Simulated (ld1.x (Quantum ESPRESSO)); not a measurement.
# Sm, TM: a sweep of the radius of the model core

One potential is built and tested. Then the radius of the model core is changed, to learn what it costs or gains.

Program: ld1.x (Quantum ESPRESSO) 7.5. Reference atom: PBE, scalar-relativistic, spherical and spin-unpolarised. All values are calculated.

### 1 Starting point

Typed settings, in words:

* element: samarium (Sm, Z = 62)
* type: norm-conserving Troullier–Martins (Kleinman–Bylander form)
* frozen core: [Kr] 4d10
* valence charge: 16
* reference configuration: 4f6 5s2 5p6 5d0 6s2 6p0
* partial waves: 5p (bound): rc 1.90 bohr; 5d (bound, empty): rc 3.30 bohr; 4f (bound): rc 0.90 bohr; 5s (bound): rc 1.95 bohr
* occupied shells without a wave: 6s
* local potential: the s channel
* core correction: a·sin(br)/r model core inside 0.68 bohr

The outer shells as boxes (Hund's rule for the drawing; the calculation is spin-unpolarised):

```
[Kr] core
4d [↑↓][↑↓][↑↓][↑↓][↑↓]
4f [↑ ][↑ ][↑ ][↑ ][↑ ][↑ ][  ]
5s [↑↓]
5p [↑↓][↑↓][↑↓]
5d [  ][  ][  ][  ][  ]
6s [↑↓]
6p [  ][  ][  ]
```

An earlier all-electron run gives the scale for the radii.

All-electron outer shells of the reference configuration (PBE, scalar-relativistic, ld1.x):

| shell | level (eV) | outermost node (bohr) | outermost maximum (bohr) |
| --- | --- | --- | --- |
| 4p | -247.47 | 0.30 | 0.56 |
| 4d | -128.80 | 0.28 | 0.59 |
| 5s | -43.27 | 0.69 | 1.27 |
| 5p | -23.23 | 0.73 | 1.43 |
| 6s | -3.58 | 1.70 | 3.66 |
| 4f | -2.47 | – | 0.61 |
| 5d | -1.68 | 0.84 | 2.17 |
| 6p | -1.21 | 2.06 | 4.94 |

### 2 Generation of the first potential

Input file Sm.in:

```
 &input
   title='Sm', zed=62., rel=1, dft='PBE', iswitch=3,
   config='[Xe] 4f6 5d0 6s2 6p0',
   nld=4, rlderiv=3.60, eminld=-5.0, emaxld=5.0, deld=0.02
 /
 &inputp
   pseudotype=2, tm=.true., lloc=0,
   nlcc=.true., rcore=0.68,
   file_pseudopw='Sm.UPF', file_wfcaegen='ae.wfc', file_wfcncgen='nc.wfc', file_beta='beta', file_chi='chi'
 /
4
5P  2  1   6.00   0.00  1.90  1.90  0.0
5D  3  2   0.00   0.00  3.30  3.30  0.0
4F  4  3   6.00   0.00  0.90  0.90  0.0
5S  1  0   2.00   0.00  1.95  1.95  0.0
 &test
   configts(1)='4f6 5s2 5p6 5d0 6s2 6p0'
 /
```

Command:

```sh
$ ld1.x < Sm.in > Sm.out
```

The output, Sm.out (without the banner and most projector matrices):

```text
     Program LD1 v.7.5
     --------------------------- All-electron run ----------------------------

     Sm
     scalar relativistic calculation

     atomic number is 62.00
     dft =PBE   lsd =0 sic =0 latt =0  beta=0.20 tr2=1.0E-14
     Exchange-correlation= PBE
                           (   1   4   3   4   0   0   0)
     mesh =1259 r(mesh) =  99.27220 a.u. xmin = -7.00 dx = 0.01250
     1 Ry =  13.60569312 eV, c = 137.03599908

     n l     nl                  e(Ry)          e(Ha)          e(eV)
     1 0     1S 1( 2.00)     -3430.9348     -1715.4674    -46680.2466
     2 0     2S 1( 2.00)      -560.6449      -280.3224     -7627.9623
     2 1     2P 1( 6.00)      -500.0836      -250.0418     -6803.9843
     3 0     3S 1( 2.00)      -122.8350       -61.4175     -1671.2552
     3 1     3P 1( 6.00)      -103.9062       -51.9531     -1413.7157
     4 0     4S 1( 2.00)       -24.4078       -12.2039      -332.0844
     4 1     4P 1( 6.00)       -18.1886        -9.0943      -247.4685
     3 2     3D 1(10.00)       -78.2939       -39.1469     -1065.2424
     5 0     5S 1( 2.00)        -3.1802        -1.5901       -43.2685
     5 1     5P 1( 6.00)        -1.7074        -0.8537       -23.2302
     4 2     4D 1(10.00)        -9.4665        -4.7333      -128.7985
     4 3     4F 1( 6.00)        -0.1815        -0.0908        -2.4700
     5 2     5D 1( 0.00)        -0.1236        -0.0618        -1.6818
     6 0     6S 1( 2.00)        -0.2633        -0.1316        -3.5822
     6 1     6P 1( 0.00)        -0.0888        -0.0444        -1.2080

     final scf error:  7.8E-15 reached in  28 iterations

     Etot =  -20854.432852 Ry,  -10427.216426 Ha, -283739.013644 eV

     Ekin =   22293.799343 Ry,   11146.899671 Ha,  303322.592400 eV
     Encl =  -50769.955657 Ry,  -25384.977828 Ha, -690760.436536 eV
     Eh   =    8092.225354 Ry,    4046.112677 Ha,  110100.334842 eV
     Exc  =    -470.501892 Ry,    -235.250946 Ha,   -6401.504350 eV

     normalization and overlap integrals

     s(1S/1S) =  1.000000  <r> =   0.0227  <r2> =    0.0007  r(max) =   0.0144
     s(2S/2S) =  1.000000  <r> =   0.0970  <r2> =    0.0111  r(max) =   0.0819
     s(2P/2P) =  1.000000  <r> =   0.0855  <r2> =    0.0089  r(max) =   0.0662
     s(3S/3S) =  1.000000  <r> =   0.2549  <r2> =    0.0742  r(max) =   0.2341
     s(3P/3P) =  1.000000  <r> =   0.2533  <r2> =    0.0743  r(max) =   0.2283
     s(4S/4S) =  1.000000  <r> =   0.5791  <r2> =    0.3785  r(max) =   0.5408
     s(4P/4P) =  1.000000  <r> =   0.6132  <r2> =    0.4276  r(max) =   0.5615
     s(3D/3D) =  1.000000  <r> =   0.2310  <r2> =    0.0627  r(max) =   0.1869
     s(5S/5S) =  1.000000  <r> =   1.4099  <r2> =    2.2375  r(max) =   1.2654
     s(5P/5P) =  1.000000  <r> =   1.6611  <r2> =    3.1415  r(max) =   1.4339
     s(4D/4D) =  1.000000  <r> =   0.6707  <r2> =    0.5221  r(max) =   0.5903
     s(4F/4F) =  1.000000  <r> =   1.0194  <r2> =    1.4728  r(max) =   0.6129
     s(5D/5D) =  1.000000  <r> =   3.3473  <r2> =   14.1568  r(max) =   2.1660
     s(6S/6S) =  1.000000  <r> =   4.3206  <r2> =   21.2266  r(max) =   3.6615
     s(6P/6P) =  1.000000  <r> =   6.0658  <r2> =   42.3694  r(max) =   4.9425

     ------------------------ End of All-electron run ------------------------

     --------------------- Generating NC pseudopotential ---------------------

      Generating local pot.: lloc=0, matching radius rcloc =   1.9500

      Computing core charge for nlcc:

       r > 0.69 : true rho core
       r < 0.69 : rho core = a sin(br)/r    a=  69.52  b=   3.56

      Integrated core pseudo-charge :  22.70

      Wfc   5P  rcut= 1.911  Using Troullier-Martins method

      Wfc   5D  rcut= 3.313  Using Troullier-Martins method

      Wfc   4F  rcut= 0.903  Using Troullier-Martins method

     ------------------- End of pseudopotential generation -------------------

     [... the all-electron block is printed once more ...]


     Computing logarithmic derivative in   3.59353

       Warning: n=4, l=3 expected 0 nodes, found 1
       Setting wfc to zero for this iteration
       (This warning will only be printed once per wavefunction)

     Computing logarithmic derivative in   3.59353
     Computing the partial wave expansion
       no projector for channel:   0
     R is outside the sphere for l=    1 j= 0.00
     R is outside the sphere for l=    2 j= 0.00
     R is outside the sphere for l=    3 j= 0.00

     ---------------------- Testing the pseudopotential ----------------------

     Sm
     scalar relativistic calculation

     atomic number is 62.00   valence charge is 16.00
     dft =PBE   lsd =0 sic =0 latt =0  beta=0.20 tr2=1.0E-14
     mesh =1259 r(mesh) =  99.27220 xmin = -7.00 dx = 0.01250

     n l     nl             e AE (Ry)        e PS (Ry)    De AE-PS (Ry)
     4 3     4F   1( 6.00)       -0.18154       -0.18131       -0.00023
     1 0     5S   1( 2.00)       -3.18018       -3.18018        0.00000
     2 1     5P   1( 6.00)       -1.70739       -1.70740        0.00001
     3 2     5D   1( 0.00)       -0.12361       -0.12361       -0.00000
     2 0     6S   1( 2.00)       -0.26329       -0.28707        0.02378  !
     3 1     6P   1( 0.00)       -0.08879       -0.08956        0.00077

     eps = 5.8E-15  iter = 30

     Etot =  -20854.432852 Ry,  -10427.216426 Ha, -283739.013644 eV
     Etotps =  -227.202079 Ry,    -113.601039 Ha,   -3091.241759 eV

     Ekin =     191.288445 Ry,      95.644223 Ha,    2602.611882 eV
     Encl =    -321.138473 Ry,    -160.569237 Ha,   -4369.311520 eV
     Ehrt =     149.094280 Ry,      74.547140 Ha,    2028.531014 eV
     Ecxc =     -91.422219 Ry,     -45.711109 Ha,   -1243.862656 eV
     (Ecc =     -63.043758 Ry,     -31.521879 Ha,    -857.754025 eV)
     Epseu=    -155.024111 Ry,     -77.512055 Ha,   -2109.210479 eV

     ---------------------- End of pseudopotential test ----------------------
```

Wall time 2.2 s (1 thread, shared host). This counts the later configuration tests of the new file too.

Partial waves on a coarse radial grid (AE all-electron, PS pseudo):

```csv
r (bohr),5s AE,5s PS,5d AE,5d PS
0.165,0.3252,0.1156,0.1409,0.0015
0.330,-0.2141,0.2363,-0.0971,0.0119
0.495,-0.5142,0.3666,-0.2271,0.0380
0.660,-0.0871,0.5089,-0.1604,0.0832
0.825,0.4475,0.6589,-0.0113,0.1467
0.990,0.8094,0.8002,0.1447,0.2234
1.155,0.9728,0.9044,0.2781,0.3056
1.320,0.9907,0.9424,0.3814,0.3846
1.485,0.9219,0.9042,0.4561,0.4528
1.650,0.8109,0.8079,0.5065,0.5054
1.815,0.6869,0.6868,0.5376,0.5408
1.980,0.5666,0.5666,0.5540,0.5601
2.145,0.4585,0.4585,0.5597,0.5662
2.310,0.3658,0.3658,0.5576,0.5629
2.475,0.2887,0.2887,0.5501,0.5535
2.640,0.2259,0.2259,0.5389,0.5406
2.805,0.1756,0.1756,0.5254,0.5259
2.970,0.1359,0.1359,0.5103,0.5104
3.135,0.1047,0.1047,0.4945,0.4945
3.300,0.0804,0.0804,0.4782,0.4782
3.465,0.0616,0.0616,0.4618,0.4618
3.630,0.0471,0.0471,0.4453,0.4453
3.795,0.0359,0.0359,0.4289,0.4289
3.960,0.0274,0.0274,0.4124,0.4124
4.125,0.0208,0.0208,0.3960,0.3960
4.290,0.0158,0.0158,0.3797,0.3797
```

### 3 Testing the new file in other configurations

Input file Sm.test.in:

```
 &input
   title='Sm', zed=62., rel=1, dft='PBE', iswitch=2,
   config='[Xe] 4f6 5d0 6s2 6p0'
 /
 &test
   file_pseudo='Sm.UPF', nconf=8,
   configts(1)='4f6 5s2 5p6 5d0 6s2 6p0',
   configts(2)='4f6 5s2 5p6 5d0 6s1 6p0',
   configts(3)='4f6 5s2 5p6 5d0 6s0 6p0',
   configts(4)='4f5 5s2 5p6 5d0 6s0 6p0',
   configts(5)='4f5 5s2 5p6 5d0 6s2 6p0',
   configts(6)='4f6 5s2 5p6 5d1 6s1 6p0',
   configts(7)='4f6 5s2 5p6 5d0 6s0 6p2',
   configts(8)='4f5 5s2 5p6 5d1 6s1 6p0'
 /
```

Command:

```sh
$ ld1.x < Sm.test.in > Sm.test.out
```

Sm.test.out, the pseudopotential blocks, each with the warnings that came before it:

```text
     BEWARE! Errors in PS-KS equations
     Warning: n=4, l=3 expected 0 nodes, found 1
     ---------------------- Testing the pseudopotential ----------------------

     Sm
     scalar relativistic calculation

     atomic number is 62.00   valence charge is 16.00
     dft =PBE   lsd =0 sic =0 latt =0  beta=0.20 tr2=1.0E-14
     mesh =1259 r(mesh) =  99.27220 xmin = -7.00 dx = 0.01250

     n l     nl             e AE (Ry)        e PS (Ry)    De AE-PS (Ry)
     4 3     4F   1( 6.00)       -0.18154       -0.18131       -0.00023
     1 0     5S   1( 2.00)       -3.18018       -3.18018        0.00000
     2 1     5P   1( 6.00)       -1.70739       -1.70740        0.00001
     3 2     5D   1( 0.00)       -0.12361       -0.12361       -0.00000
     2 0     6S   1( 2.00)       -0.26329       -0.28707        0.02378  !
     3 1     6P   1( 0.00)       -0.08879       -0.08956        0.00077

     eps = 2.5E-15  iter = 16

     Etot =  -20854.432852 Ry,  -10427.216426 Ha, -283739.013644 eV
     Etotps =  -227.202080 Ry,    -113.601040 Ha,   -3091.241773 eV

     Ekin =     191.288441 Ry,      95.644221 Ha,    2602.611827 eV
     Encl =    -321.138475 Ry,    -160.569237 Ha,   -4369.311535 eV
     Ehrt =     149.094280 Ry,      74.547140 Ha,    2028.531019 eV
     Ecxc =     -91.422219 Ry,     -45.711109 Ha,   -1243.862654 eV
     (Ecc =     -63.043758 Ry,     -31.521879 Ha,    -857.754025 eV)
     Epseu=    -155.024107 Ry,     -77.512054 Ha,   -2109.210430 eV

     ---------------------- End of pseudopotential test ----------------------

     ---------------------- Testing the pseudopotential ----------------------

     Sm
     [...]
     n l     nl             e AE (Ry)        e PS (Ry)    De AE-PS (Ry)
     4 3     4F   1( 6.00)       -0.62951       -0.66086        0.03135  !
     1 0     5S   1( 2.00)       -3.63292       -3.66234        0.02941  !
     2 1     5P   1( 6.00)       -2.15899       -2.18721        0.02822  !
     3 2     5D   1( 0.00)       -0.52929       -0.55652        0.02724  !
     2 0     6S   1( 1.00)       -0.61881       -0.68229        0.06349  !
     3 1     6P   1( 0.00)       -0.39011       -0.42372        0.03362  !

     eps = 5.7E-15  iter = 28

     Etot =  -20853.995804 Ry,  -10426.997902 Ha, -283733.067302 eV
     Etotps =  -226.722191 Ry,    -113.361096 Ha,   -3084.712555 eV
     dEtot_ae =       0.437048 Ry
     dEtot_ps =       0.479889 Ry,   Delta E=      -0.042841 Ry

     [...]
     ---------------------- End of pseudopotential test ----------------------

     BEWARE! Errors in PS-KS equations
     ---------------------- Testing the pseudopotential ----------------------

     Sm
     [...]
     n l     nl             e AE (Ry)        e PS (Ry)    De AE-PS (Ry)
     4 3     4F   1( 6.00)       -1.15469       -1.22264        0.06795  !
     1 0     5S   1( 2.00)       -4.16337       -4.22402        0.06066  !
     2 1     5P   1( 6.00)       -2.68503       -2.74289        0.05786  !
     3 2     5D   1( 0.00)       -1.00111       -1.05730        0.05619  !
     2 0     6S   1( 0.00)       -1.01278       -1.12610        0.11332  !
     3 1     6P   1( 0.00)       -0.72086       -0.39225       -0.32861  !

     eps = 5.2E-15  iter = 13

     Etot =  -20853.180749 Ry,  -10426.590375 Ha, -283721.977913 eV
     Etotps =  -225.821434 Ry,    -112.910717 Ha,   -3072.457135 eV
     dEtot_ae =       1.252103 Ry
     dEtot_ps =       1.380645 Ry,   Delta E=      -0.128542 Ry

     [...]
     ---------------------- End of pseudopotential test ----------------------

     BEWARE! Errors in PS-KS equations
     ---------------------- Testing the pseudopotential ----------------------

     Sm
     [...]
     n l     nl             e AE (Ry)        e PS (Ry)    De AE-PS (Ry)
     4 3     4F   1( 5.00)       -2.38289       -2.48343        0.10054  !
     1 0     5S   1( 2.00)       -5.22437       -5.29687        0.07250  !
     2 1     5P   1( 6.00)       -3.67476       -3.72859        0.05383  !
     3 2     5D   1( 0.00)       -1.79694       -1.84293        0.04598  !
     2 0     6S   1( 0.00)       -1.61280       -1.78305        0.17025  !
     3 1     6P   1( 0.00)       -1.23667       -1.34157        0.10491  !

     eps = 1.4E-15  iter = 12

     Etot =  -20851.428368 Ry,  -10425.714184 Ha, -283698.135557 eV
     Etotps =  -223.989081 Ry,    -111.994540 Ha,   -3047.526694 eV
     dEtot_ae =       3.004484 Ry
     dEtot_ps =       3.212999 Ry,   Delta E=      -0.208515 Ry

     [...]
     ---------------------- End of pseudopotential test ----------------------

     ---------------------- Testing the pseudopotential ----------------------

     Sm
     [...]
     n l     nl             e AE (Ry)        e PS (Ry)    De AE-PS (Ry)
     4 3     4F   1( 5.00)       -1.21178       -1.20272       -0.00906  !
     1 0     5S   1( 2.00)       -4.05927       -4.04439       -0.01488  !
     2 1     5P   1( 6.00)       -2.52293       -2.49861       -0.02431  !
     3 2     5D   1( 0.00)       -0.73509       -0.71894       -0.01615  !
     2 0     6S   1( 2.00)       -0.73131       -0.78843        0.05712  !
     3 1     6P   1( 0.00)       -0.46341       -0.47261        0.00920  !

     eps = 6.8E-15  iter = 15

     Etot =  -20853.758828 Ry,  -10426.879414 Ha, -283729.843073 eV
     Etotps =  -226.533930 Ry,    -113.266965 Ha,   -3082.151133 eV
     dEtot_ae =       0.674025 Ry
     dEtot_ps =       0.668150 Ry,   Delta E=       0.005875 Ry

     [...]
     ---------------------- End of pseudopotential test ----------------------

     BEWARE! Errors in PS-KS equations
     ---------------------- Testing the pseudopotential ----------------------

     Sm
     [...]
     n l     nl             e AE (Ry)        e PS (Ry)    De AE-PS (Ry)
     4 3     4F   1( 6.00)       -0.10782       -0.13074        0.02292  !
     1 0     5S   1( 2.00)       -3.09944       -3.11655        0.01711  !
     2 1     5P   1( 6.00)       -1.63221       -1.64604        0.01383  !
     3 2     5D   1( 1.00)       -0.08323       -0.09275        0.00952  !
     2 0     6S   1( 1.00)       -0.23703       -0.26849        0.03146  !
     3 1     6P   1( 0.00)       -0.07784       -0.08424        0.00640  !

     eps = 6.5E-15  iter = 24

     Etot =  -20854.285310 Ry,  -10427.142655 Ha, -283737.006224 eV
     Etotps =  -227.031857 Ry,    -113.515929 Ha,   -3088.925778 eV
     dEtot_ae =       0.147543 Ry
     dEtot_ps =       0.170222 Ry,   Delta E=      -0.022680 Ry

     [...]
     ---------------------- End of pseudopotential test ----------------------

     ---------------------- Testing the pseudopotential ----------------------

     Sm
     [...]
     n l     nl             e AE (Ry)        e PS (Ry)    De AE-PS (Ry)
     4 3     4F   1( 6.00)       -0.36093       -0.39368        0.03275  !
     1 0     5S   1( 2.00)       -3.36637       -3.39255        0.02618  !
     2 1     5P   1( 6.00)       -1.89096       -1.91441        0.02345  !
     3 2     5D   1( 0.00)       -0.25818       -0.27430        0.01612  !
     2 0     6S   1( 0.00)       -0.35918       -0.40074        0.04156  !
     3 1     6P   1( 2.00)       -0.16584       -0.16715        0.00131

     eps = 6.1E-15  iter = 15

     Etot =  -20854.064764 Ry,  -10427.032382 Ha, -283734.005544 eV
     Etotps =  -226.769859 Ry,    -113.384930 Ha,   -3085.361117 eV
     dEtot_ae =       0.368089 Ry
     dEtot_ps =       0.432220 Ry,   Delta E=      -0.064132 Ry

     [...]
     ---------------------- End of pseudopotential test ----------------------

     ---------------------- Testing the pseudopotential ----------------------

     Sm
     [...]
     n l     nl             e AE (Ry)        e PS (Ry)    De AE-PS (Ry)
     4 3     4F   1( 5.00)       -1.04101       -1.09823        0.05722  !
     1 0     5S   1( 2.00)       -3.88984       -3.92302        0.03319  !
     2 1     5P   1( 6.00)       -2.36624       -2.38204        0.01581  !
     3 2     5D   1( 1.00)       -0.62537       -0.63837        0.01300  !
     2 0     6S   1( 1.00)       -0.66285       -0.73809        0.07524  !
     3 1     6P   1( 0.00)       -0.41510       -0.44427        0.02917  !

     eps = 1.8E-15  iter = 17

     Etot =  -20853.741612 Ry,  -10426.870806 Ha, -283729.608843 eV
     Etotps =  -226.449011 Ry,    -113.224506 Ha,   -3080.995753 eV
     dEtot_ae =       0.691240 Ry
     dEtot_ps =       0.753069 Ry,   Delta E=      -0.061828 Ry

     [...]
     ---------------------- End of pseudopotential test ----------------------
```


Energies count from the reference configuration 4f6 5s2 5p6 5d0 6s2 6p0; the error is all-electron less pseudo.

```csv
valence configuration,charge,ΔE all-electron (eV),error AE − PS (meV)
4f6 5s2 5p6 5d0 6s1 6p0,+1,5.946,-583
4f5 5s2 5p6 5d0 6s2 6p0,+1,9.171,+80
4f6 5s2 5p6 5d0 6s0 6p2,0,5.008,-873
4f5 5s2 5p6 5d1 6s1 6p0,+1,9.405,-841
```

(Continued in part 2 of 2.)
